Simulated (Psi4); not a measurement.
# BP86/6-31G(d) (spherical functions, sweep point 3) run of As2 (SMILES [As]#[As])

Aim: the vertical singlet–triplet gap of As2 at BP86/6-31G* (spherical functions, sweep point 3), from 2 runs. The job is set up through a Python script.

The results are computed with Psi4 1.11.

4 further runs of the same task are left out: 4 set aside as unsound or not needed. Runs told in other sessions of the task aren't counted.

### 1 The molecule

As2 has 2 atoms, charge 0, and is taken as a singlet. As SMILES, `[As]#[As]`. The coordinates come from a PBE0-D4/def2-TZVP relaxation.

Bond lengths: As1–As2 2.089 Å.

### 2 The energy at BP86/6-31G(d) (spherical functions, sweep point 3)

calc.py

```python
import psi4

psi4.set_memory('1600 MB')
psi4.set_num_threads(1)
psi4.set_output_file('output.dat', False)

m = psi4.geometry("""
As     0.000000     0.000000     0.002480
As     0.000000     0.000000     2.091490
symmetry c1
""")

psi4.set_options(dict(reference='rks', puream=True, scf_type='pk', dft_radial_points=35, dft_spherical_points=110))

E, wfn = psi4.energy("bp86/6-31G*", return_wfn=True)
print(f'bp86/6-31G* energy: {E:.10f} Eh')
```

The run is started by

```console
$ python calc.py
```

output.dat:

```text
[...]
  Running in c1 symmetry.
[...]
  Nuclear repulsion =  275.859848645832244
[...]
  Multiplicity = 1
[...]
  Nalpha       = 33
  Nbeta        = 33
[...]
    Number of basis functions: 64
[...]
   @RKS iter   1: -4469.63240041243262   -3.97310e+00   5.74307e-02 ADIIS/DIIS
[...]
   @RKS iter   7: -4471.73588209980608   -2.72329e-07   3.46399e-07 DIIS
[...]
    Orbital Energies [Eh]
    ---------------------
    Doubly Occupied:
       1A   -424.244296     2A   -424.244249     3A    -53.250643
       4A    -53.250555     5A    -47.633136     6A    -47.633136
       7A    -47.633128     8A    -47.633128     9A    -47.631575
      10A    -47.631537    11A     -6.769196    12A     -6.769047
      13A     -4.871671    14A     -4.871671    15A     -4.871581
      16A     -4.871581    17A     -4.868734    18A     -4.867471
      19A     -1.532060    20A     -1.526396    21A     -1.526396
      22A     -1.526383    23A     -1.526045    24A     -1.525742
      25A     -1.525403    26A     -1.520865    27A     -1.520865
      28A     -1.517279    29A     -0.615493    30A     -0.444636
      31A     -0.253281    32A     -0.244403    33A     -0.244403
[...]
  @RKS Final Energy: -4471.73588209980608
   => Energetics <=
    Nuclear Repulsion Energy =            275.8598486458322441
    One-Electron Energy =               -6777.3035090944486001
    Two-Electron Energy =                2196.2887510679411207
    DFT Exchange-Correlation Energy =    -166.5809727191310969
    Empirical Dispersion Energy =           0.0000000000000000
    VV10 Nonlocal Energy =                  0.0000000000000000
    Total Energy =                      -4471.7358820998060764
[...]
 Multipole Moments:
 ------------------------------------------------------------------------------------
     Multipole            Electronic (a.u.)      Nuclear  (a.u.)        Total (a.u.)
 ------------------------------------------------------------------------------------
 L = 1.  Multiply by 2.5417464519 to convert [e a0] to [Debye]
 Dipole X            :         -0.0000000            0.0000000           -0.0000000
 Dipole Y            :         -0.0000000            0.0000000           -0.0000000
 Dipole Z            :          0.0000000            0.0000000            0.0000000
 Magnitude           :                                                    0.0000000
[...]
```

The script printed:

```text
bp86/6-31G* energy: -4471.7358820998 Eh
```

It took 2.9 s on 1 thread of Intel Xeon Platinum 8259CL at 2.50GHz (Skylake/Cascade Lake), shared host; peak memory 0.24 GiB.

### 3 The triplet at the same level

calc.py

```python
import psi4

psi4.set_memory('1600 MB')
psi4.set_num_threads(1)
psi4.core.set_output_file('run.log', False)

geom = psi4.geometry("""
0 3
As     0.000000     0.000000     0.002480
As     0.000000     0.000000     2.091490
units angstrom
symmetry c1
""")

psi4.set_options({
    'basis': '6-31G*',
    'reference': 'uks',
    'puream': True,
    'scf_type': 'pk',
    'dft_radial_points': 35,
    'dft_spherical_points': 110,
    'maxiter': 100,
})

e, wfn = psi4.energy('BP86', return_wfn=True)
print('E =', round(e, 9))
```

The run is started by

```console
$ python calc.py
```

run.log:

```text
[...]
  Running in c1 symmetry.
[...]
  Nuclear repulsion =  275.859848645832244
[...]
  Multiplicity = 3
[...]
  Nalpha       = 34
  Nbeta        = 32
[...]
    Number of basis functions: 64
[...]
   @UKS iter   1: -4469.52412176430425   -3.86482e+00   5.74496e-02 DIIS/ADIIS
[...]
   @UKS iter  29: -4471.64447529772588   -7.96254e-08   5.08024e-07 DIIS
[...]
   @S^2 Observed:                2.003119280E+00
[...]
    Orbital Energies [Eh]
    ---------------------
    Alpha Occupied:
       1A   -424.245276     2A   -424.245230     3A    -53.252204
       4A    -53.252115     5A    -47.635303     6A    -47.635295
       7A    -47.634550     8A    -47.634543     9A    -47.633159
      10A    -47.633121    11A     -6.772254    12A     -6.772103
      13A     -4.875348    14A     -4.875255    15A     -4.874117
      16A     -4.874025    17A     -4.872117    18A     -4.870833
      19A     -1.536246    20A     -1.531489    21A     -1.530344
      22A     -1.529918    23A     -1.529705    24A     -1.529628
      25A     -1.529391    26A     -1.525651    27A     -1.523925
      28A     -1.520908    29A     -0.642115    30A     -0.457418
      31A     -0.278609    32A     -0.261961    33A     -0.258399
      34A     -0.155541
[...]
  @UKS Final Energy: -4471.64447529772588
   => Energetics <=
    Nuclear Repulsion Energy =            275.8598486458322441
    One-Electron Energy =               -6777.0019958303200838
    Two-Electron Energy =                2196.1212066421021518
    DFT Exchange-Correlation Energy =    -166.6235347553405290
    Empirical Dispersion Energy =           0.0000000000000000
    VV10 Nonlocal Energy =                  0.0000000000000000
    Total Energy =                      -4471.6444752977258759
  UHF NO Occupations:
  HONO-2 :   32  A 1.9991286
  HONO-1 :   33  A 1.0000000
[...]
 Multipole Moments:
 ------------------------------------------------------------------------------------
     Multipole            Electronic (a.u.)      Nuclear  (a.u.)        Total (a.u.)
 ------------------------------------------------------------------------------------
 L = 1.  Multiply by 2.5417464519 to convert [e a0] to [Debye]
 Dipole X            :          0.0000000            0.0000000            0.0000000
 Dipole Y            :         -0.0000000            0.0000000           -0.0000000
 Dipole Z            :          0.0000003            0.0000000            0.0000003
 Magnitude           :                                                    0.0000003
[...]
```

The script printed:

```text
E = -4471.644475298
```

It took 3.9 s on 1 thread of Intel Xeon Platinum 8259CL at 2.50GHz (Skylake/Cascade Lake), shared host; peak memory 0.24 GiB.

### 4 Outcome

At BP86/6-31G* (spherical functions, sweep point 3):

| quantity | value |
| --- | --- |
| singlet: total energy | -4471.73588 Eh |
| singlet: dipole moment | 0.00 D |
| singlet: HOMO energy | -6.65 eV |
| singlet: LUMO energy | -3.47 eV |
| singlet: HOMO–LUMO gap | 3.18 eV |
| triplet: total energy | -4471.64448 Eh |
| triplet: dipole moment | 0.00 D |
| triplet: HOMO energy (highest over α and β) | -4.23 eV |
| triplet: ⟨S²⟩ | 2.003 |
| vertical energy of the triplet above the singlet | 2.487 eV |

**Reading.** At this shape the triplet lies 2.49 eV (240 kJ/mol) above the singlet.
